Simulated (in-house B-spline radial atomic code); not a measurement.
**Fm: excited configurations**

How much energy does it take to promote electrons of Fm to other shells? Each configuration is solved by itself and compared with the reference.

Method: scalar-relativistic (spin-free one-electron X2C) RPBE, spin-polarised, spherical fractional occupations, Fermi nucleus, basis-set limit. Code: in-house B-spline radial atomic code version 1.

### 1 What is computed

```
element       : fermium (Z = 100)
charge        : 0
electrons     : 100
configuration : [Rn] 5f12 7s2
Hamiltonian   : scalar-relativistic (X2C)
nucleus       : Fermi, rms radius 5.885 fm
```

Outer shells as boxes (Hund's rule):

[Rn] 5f12 7s2
```
[Rn] core
5f [↑↓][↑↓][↑↓][↑↓][↑↓][↑ ][↑ ]
7s [↑↓]
```

Where spins are not typed, each open shell is filled with up spins first.

Settings, as recorded:

```ini
Z = 100
electrons = 100.0
configuration = [Rn] 5f12 7s2
hamiltonian = x2c
method = rpbe,pbe
spin_polarised = True
nucleus = fermi
rms_radius = 5.885171946257791
mass_number = 257
atomic_mass = 257.095105419
speed_of_light = 137.035999084
```

From the earlier run of the reference: total energy -34745.346963 hartree. Levels, eight at most:

| orbital | occupation | energy (eV) | <r> (bohr) |
| --- | --- | --- | --- |
| 6s up | 1 | -59.780 | 1.255 |
| 6s down | 1 | -58.733 | 1.259 |
| 6p up | 3 | -25.630 | 1.595 |
| 6p down | 3 | -24.911 | 1.605 |
| 5f up | 7 | -5.407 | 1.119 |
| 5f down | 5 | -4.265 | 1.135 |
| 7s up | 1 | -3.966 | 3.892 |
| 7s down | 1 | -3.891 | 3.931 |

### 2 Run with [Xe] 4f14 5d10 5f12 6s2 6p5 7s2 7p1

Changes to the settings of step 1:

```diff
@@ -2,3 +2,3 @@
 electrons = 100.0
-configuration = [Rn] 5f12 7s2
+configuration = [Xe] 4f14 5d10 5f12 6s2 6p5 7s2 7p1
 hamiltonian = x2c
```

From the run's result record (rounded, not every field):

```text
{
  "status": "converged",
  "iterations": 11,
  "energy [hartree]": {"total": -34744.3984998, "kinetic": 44795.4498108, "nuclear": -91812.2829334, "coulomb": 12845.021378, "xc": -572.58675516},
  "orbitals [hartree, bohr; first row names the columns]": [
    ["name", "occ", "eps", "<r>"],
    ["1s up", 1.0, -5212.907, 0.011005],
    ["1s down", 1.0, -5212.905, 0.011005],
    ["2s up", 1.0, -1006.8537, 0.049188],
    ["2s down", 1.0, -1006.8525, 0.049188],
    ["2p up", 3.0, -818.34633, 0.047115],
    ["2p down", 3.0, -818.3444, 0.047115],
    ["3s up", 1.0, -260.987, 0.12934],
    ["3s down", 1.0, -260.97553, 0.12934],
    ["3p up", 3.0, -209.41756, 0.13489],
    ["3p down", 3.0, -209.40536, 0.13489],
    ["3d up", 5.0, -166.541, 0.12453],
    ["3d down", 5.0, -166.5311, 0.12453],
    ["4s up", 1.0, -69.71857, 0.2792],
    ["4s down", 1.0, -69.710467, 0.27921],
    ["4p up", 3.0, -52.817387, 0.30283],
    ["4p down", 3.0, -52.810358, 0.30283],
    ["4d up", 5.0, -36.689262, 0.31494],
    ["4d down", 5.0, -36.681449, 0.31492],
    ["5s up", 1.0, -16.143524, 0.56802],
    ["5s down", 1.0, -16.109345, 0.56768],
    ["5p up", 3.0, -10.694573, 0.64088],
    ["5p down", 3.0, -10.653048, 0.64036],
    ["4f up", 7.0, -20.947886, 0.30501],
    ["4f down", 7.0, -20.936248, 0.30498],
    ["5d up", 5.0, -5.2293245, 0.74512],
    ["5d down", 5.0, -5.179981, 0.74412],
    ["5f up", 7.0, -0.41543556, 1.0934],
    ["5f down", 5.0, -0.35765712, 1.0987],
    ["6s up", 1.0, -2.4212743, 1.2495],
    ["6s down", 1.0, -2.3570874, 1.2514],
    ["6p up", 3.0, -1.1470773, 1.5649],
    ["6p down", 2.0, -1.0906035, 1.5767],
    ["7s up", 1.0, -0.23277393, 3.5159],
    ["7s down", 1.0, -0.20923478, 3.5234],
    ["7p up", 1.0, -0.07968588, 5.1709]
  ],
  "sum_r [bohr^k]": {"-1": 977.5076, "1": 60.64267, "2": 107.3621},
  "energy_minus_base [hartree]": 0.948463133
}
```

It took 0.23 s on 1 thread, shared host.

energy_minus_base is the energy less that of the reference run.

### 3 [Xe] 4f14 5d10 5f12 6s2 6p5 7s2 8f1

Changes to the settings of step 2:

```diff
@@ -2,3 +2,3 @@
 electrons = 100.0
-configuration = [Xe] 4f14 5d10 5f12 6s2 6p5 7s2 7p1
+configuration = [Xe] 4f14 5d10 5f12 6s2 6p5 7s2 8f1
 hamiltonian = x2c
```

Result record:

```text
{
  "status": "converged",
  "iterations": 21,
  "energy [hartree]": {"total": -34744.269885, "kinetic": 44795.3767621, "nuclear": -91796.0990731, "coulomb": 12828.9298352, "xc": -572.477409171},
  "orbitals [hartree, bohr; first row names the columns]": [
    ["name", "occ", "eps", "<r>"],
    ["1s up", 1.0, -5213.0695, 0.011005],
    ["1s down", 1.0, -5213.0676, 0.011005],
    ["2s up", 1.0, -1007.0161, 0.049188],
    ["2s down", 1.0, -1007.0148, 0.049188],
    ["2p up", 3.0, -818.50868, 0.047115],
    ["2p down", 3.0, -818.50683, 0.047115],
    ["3s up", 1.0, -261.14901, 0.12934],
    ["3s down", 1.0, -261.13759, 0.12934],
    ["3p up", 3.0, -209.57958, 0.13489],
    ["3p down", 3.0, -209.56742, 0.13489],
    ["3d up", 5.0, -166.70302, 0.12453],
    ["3d down", 5.0, -166.69316, 0.12453],
    ["4s up", 1.0, -69.880502, 0.2792],
    ["4s down", 1.0, -69.872477, 0.27921],
    ["4p up", 3.0, -52.979315, 0.30283],
    ["4p down", 3.0, -52.97237, 0.30283],
    ["4d up", 5.0, -36.85118, 0.31494],
    ["4d down", 5.0, -36.843457, 0.31492],
    ["5s up", 1.0, -16.305296, 0.56802],
    ["5s down", 1.0, -16.271276, 0.56768],
    ["5p up", 3.0, -10.856385, 0.64089],
    ["5p down", 3.0, -10.814978, 0.64037],
    ["4f up", 7.0, -21.109787, 0.30501],
    ["4f down", 7.0, -21.098231, 0.30498],
    ["5d up", 5.0, -5.3911376, 0.74511],
    ["5d down", 5.0, -5.3419638, 0.74413],
    ["5f up", 7.0, -0.57694029, 1.092],
    ["5f down", 5.0, -0.51965049, 1.0981],
    ["6s up", 1.0, -2.5825213, 1.2496],
    ["6s down", 1.0, -2.5190749, 1.2514],
    ["6p up", 3.0, -1.3083818, 1.5644],
    ["6p down", 2.0, -1.252559, 1.5768],
    ["7s up", 1.0, -0.36852916, 3.3298],
    ["7s down", 1.0, -0.35908627, 3.373],
    ["8f up", 1.0, -0.01271603, 40.106]
  ],
  "sum_r [bohr^k]": {"-1": 977.3462, "1": 95.22774, "2": 1903.632},
  "energy_minus_base [hartree]": 1.07707799
}
```

Run time: 1.6 s. Hardware: 1 thread, shared host.

### 4 [Rn] 5f12 7s1 8s1

Changes to the settings of step 3:

```diff
@@ -2,3 +2,3 @@
 electrons = 100.0
-configuration = [Xe] 4f14 5d10 5f12 6s2 6p5 7s2 8f1
+configuration = [Rn] 5f12 7s1 8s1
 hamiltonian = x2c
```

Result record:

```text
{
  "status": "converged",
  "iterations": 12,
  "energy [hartree]": {"total": -34745.2003865, "kinetic": 44796.3767445, "nuclear": -91822.0020732, "coulomb": 12853.1831065, "xc": -572.758164283},
  "orbitals [hartree, bohr; first row names the columns]": [
    ["name", "occ", "eps", "<r>"],
    ["1s up", 1.0, -5212.8074, 0.011005],
    ["1s down", 1.0, -5212.8069, 0.011005],
    ["2s up", 1.0, -1006.763, 0.049188],
    ["2s down", 1.0, -1006.7624, 0.049188],
    ["2p up", 3.0, -818.25466, 0.047115],
    ["2p down", 3.0, -818.25418, 0.047115],
    ["3s up", 1.0, -260.90371, 0.12934],
    ["3s down", 1.0, -260.89324, 0.12934],
    ["3p up", 3.0, -209.33418, 0.13489],
    ["3p down", 3.0, -209.32311, 0.13489],
    ["3d up", 5.0, -166.4576, 0.12453],
    ["3d down", 5.0, -166.44875, 0.12453],
    ["4s up", 1.0, -69.634549, 0.2792],
    ["4s down", 1.0, -69.627978, 0.27921],
    ["4p up", 3.0, -52.733152, 0.30283],
    ["4p down", 3.0, -52.727702, 0.30283],
    ["4d up", 5.0, -36.605021, 0.31493],
    ["4d down", 5.0, -36.598918, 0.31492],
    ["5s up", 1.0, -16.057676, 0.56796],
    ["5s down", 1.0, -16.027267, 0.56759],
    ["5p up", 3.0, -10.607372, 0.64071],
    ["5p down", 3.0, -10.569037, 0.64023],
    ["4f up", 7.0, -20.864357, 0.305],
    ["4f down", 7.0, -20.854443, 0.30498],
    ["5d up", 5.0, -5.1390903, 0.74465],
    ["5d down", 5.0, -5.0941916, 0.74417],
    ["6s up", 1.0, -2.3262432, 1.2556],
    ["6s down", 1.0, -2.2862233, 1.2582],
    ["6p up", 3.0, -1.0728926, 1.5952],
    ["6p down", 3.0, -1.040322, 1.5974],
    ["5f up", 7.0, -0.32717454, 1.1171],
    ["5f down", 5.0, -0.28287874, 1.1244],
    ["7s up", 1.0, -0.24381405, 3.5373],
    ["8s up", 1.0, -0.054041164, 9.473]
  ],
  "sum_r [bohr^k]": {"-1": 977.6031, "1": 63.47707, "2": 166.3004},
  "energy_minus_base [hartree]": 0.146576479
}
```

Run time: 0.25 s. Hardware: 1 thread, shared host.

### 5 [Xe] 4f14 5d10 5f12 6s2 6p5 7s2 8p1

Changes to the settings of step 4:

```diff
@@ -2,3 +2,3 @@
 electrons = 100.0
-configuration = [Rn] 5f12 7s1 8s1
+configuration = [Xe] 4f14 5d10 5f12 6s2 6p5 7s2 8p1
 hamiltonian = x2c
```

Result record:

```text
{
  "status": "converged",
  "iterations": 12,
  "energy [hartree]": {"total": -34744.314955, "kinetic": 44795.4191648, "nuclear": -91802.1406548, "coulomb": 12834.9190479, "xc": -572.512512918},
  "orbitals [hartree, bohr; first row names the columns]": [
    ["name", "occ", "eps", "<r>"],
    ["1s up", 1.0, -5213.009, 0.011005],
    ["1s down", 1.0, -5213.0071, 0.011005],
    ["2s up", 1.0, -1006.9557, 0.049188],
    ["2s down", 1.0, -1006.9545, 0.049188],
    ["2p up", 3.0, -818.44831, 0.047115],
    ["2p down", 3.0, -818.44645, 0.047115],
    ["3s up", 1.0, -261.08874, 0.12934],
    ["3s down", 1.0, -261.07731, 0.12934],
    ["3p up", 3.0, -209.51931, 0.13489],
    ["3p down", 3.0, -209.50714, 0.13489],
    ["3d up", 5.0, -166.64275, 0.12453],
    ["3d down", 5.0, -166.63288, 0.12453],
    ["4s up", 1.0, -69.820249, 0.2792],
    ["4s down", 1.0, -69.812207, 0.27921],
    ["4p up", 3.0, -52.919063, 0.30283],
    ["4p down", 3.0, -52.912099, 0.30283],
    ["4d up", 5.0, -36.790931, 0.31494],
    ["4d down", 5.0, -36.783187, 0.31492],
    ["5s up", 1.0, -16.245076, 0.56802],
    ["5s down", 1.0, -16.211028, 0.56768],
    ["5p up", 3.0, -10.796153, 0.64089],
    ["5p down", 3.0, -10.754726, 0.64036],
    ["4f up", 7.0, -21.049544, 0.30501],
    ["4f down", 7.0, -21.03797, 0.30498],
    ["5d up", 5.0, -5.3309005, 0.74511],
    ["5d down", 5.0, -5.2816942, 0.74412],
    ["5f up", 7.0, -0.51678384, 1.0924],
    ["5f down", 5.0, -0.4593746, 1.0983],
    ["6s up", 1.0, -2.5223638, 1.2496],
    ["6s down", 1.0, -2.4587619, 1.2514],
    ["6p up", 3.0, -1.2483447, 1.5648],
    ["6p down", 2.0, -1.1922998, 1.5769],
    ["7s up", 1.0, -0.31156618, 3.33],
    ["7s down", 1.0, -0.30120511, 3.3974],
    ["8p up", 1.0, -0.03924288, 12.036]
  ],
  "sum_r [bohr^k]": {"-1": 977.4066, "1": 67.18712, "2": 233.1334},
  "energy_minus_base [hartree]": 1.03200793
}
```

It took 0.56 s on 1 thread, shared host.

### 6 Configuration [Xe] 4f14 5d9 5f12 6s2 6p6 7s2 7p1

Changes to the settings of step 5:

```diff
@@ -2,3 +2,3 @@
 electrons = 100.0
-configuration = [Xe] 4f14 5d10 5f12 6s2 6p5 7s2 8p1
+configuration = [Xe] 4f14 5d9 5f12 6s2 6p6 7s2 7p1
 hamiltonian = x2c
```

Result record:

```text
{
  "status": "converged",
  "iterations": 11,
  "energy [hartree]": {"total": -34740.2631727, "kinetic": 44792.0759112, "nuclear": -91785.7163758, "coulomb": 12825.5536652, "xc": -572.176373401},
  "orbitals [hartree, bohr; first row names the columns]": [
    ["name", "occ", "eps", "<r>"],
    ["1s up", 1.0, -5213.1804, 0.011005],
    ["1s down", 1.0, -5213.1802, 0.011005],
    ["2s up", 1.0, -1007.143, 0.049188],
    ["2s down", 1.0, -1007.1326, 0.049187],
    ["2p up", 3.0, -818.63528, 0.047115],
    ["2p down", 3.0, -818.62608, 0.047114],
    ["3s up", 1.0, -261.24023, 0.12934],
    ["3s down", 1.0, -261.22417, 0.12934],
    ["3p up", 3.0, -209.67012, 0.13489],
    ["3p down", 3.0, -209.65301, 0.13489],
    ["3d up", 5.0, -166.79927, 0.12453],
    ["3d down", 5.0, -166.78162, 0.12452],
    ["4s up", 1.0, -69.960108, 0.27918],
    ["4s down", 1.0, -69.944064, 0.2792],
    ["4p up", 3.0, -53.056785, 0.3028],
    ["4p down", 3.0, -53.043002, 0.3028],
    ["4d up", 5.0, -36.928757, 0.31488],
    ["4d down", 5.0, -36.91289, 0.31485],
    ["5s up", 1.0, -16.359874, 0.56732],
    ["5s down", 1.0, -16.291268, 0.56677],
    ["5p up", 3.0, -10.895695, 0.63927],
    ["5p down", 3.0, -10.815044, 0.63881],
    ["4f up", 7.0, -21.185688, 0.30493],
    ["4f down", 7.0, -21.165076, 0.30485],
    ["5d up", 5.0, -5.4034016, 0.74054],
    ["5d down", 4.0, -5.3181163, 0.74081],
    ["5f up", 7.0, -0.51843927, 1.0499],
    ["5f down", 5.0, -0.44918442, 1.0668],
    ["6s up", 1.0, -2.4737461, 1.2366],
    ["6s down", 1.0, -2.4241364, 1.2429],
    ["6p up", 3.0, -1.1667627, 1.5461],
    ["6p down", 3.0, -1.135777, 1.5578],
    ["7s up", 1.0, -0.23155685, 3.5162],
    ["7s down", 1.0, -0.21206152, 3.4878],
    ["7p up", 1.0, -0.079861793, 5.1594]
  ],
  "sum_r [bohr^k]": {"-1": 977.2432, "1": 60.78108, "2": 107.1676},
  "energy_minus_base [hartree]": 5.08379026
}
```

Run time: 0.23 s. Hardware: 1 thread, shared host.

### 7 Energies above the reference

| net move | configuration | 2|M_S|+1 | energy above the reference (eV) | largest <r> (bohr) |
| --- | --- | --- | --- | --- |
| 7s → 8s | [Rn] 5f12 7s1 8s1 | 5 | 3.989 | 9.47 |
| 6p → 7p | [Xe] 4f14 5d10 5f12 6s2 6p5 7s2 7p1 | 5 | 25.809 | 5.17 |
| 6p → 8p | [Xe] 4f14 5d10 5f12 6s2 6p5 7s2 8p1 | 5 | 28.082 | 12.0 |
| 6p → 8f | [Xe] 4f14 5d10 5f12 6s2 6p5 7s2 8f1 | 5 | 29.309 | 40.1 |
| 5d → 7p | [Xe] 4f14 5d9 5f12 6s2 6p6 7s2 7p1 | 5 | 138.34 | 5.16 |

**Reading.** At the bottom stands 7s → 8s (3.989 eV), at the top 5d → 7p (138.34 eV). 4 of them lie more than 60 % above minus the reference's highest level (3.891 eV), in the range where a state can decay by emitting an electron. The reference has 2|M_S|+1 = 3; 5 of the configurations differ from it in spin. These are spherical averages at the typed spins, not spectroscopic levels.
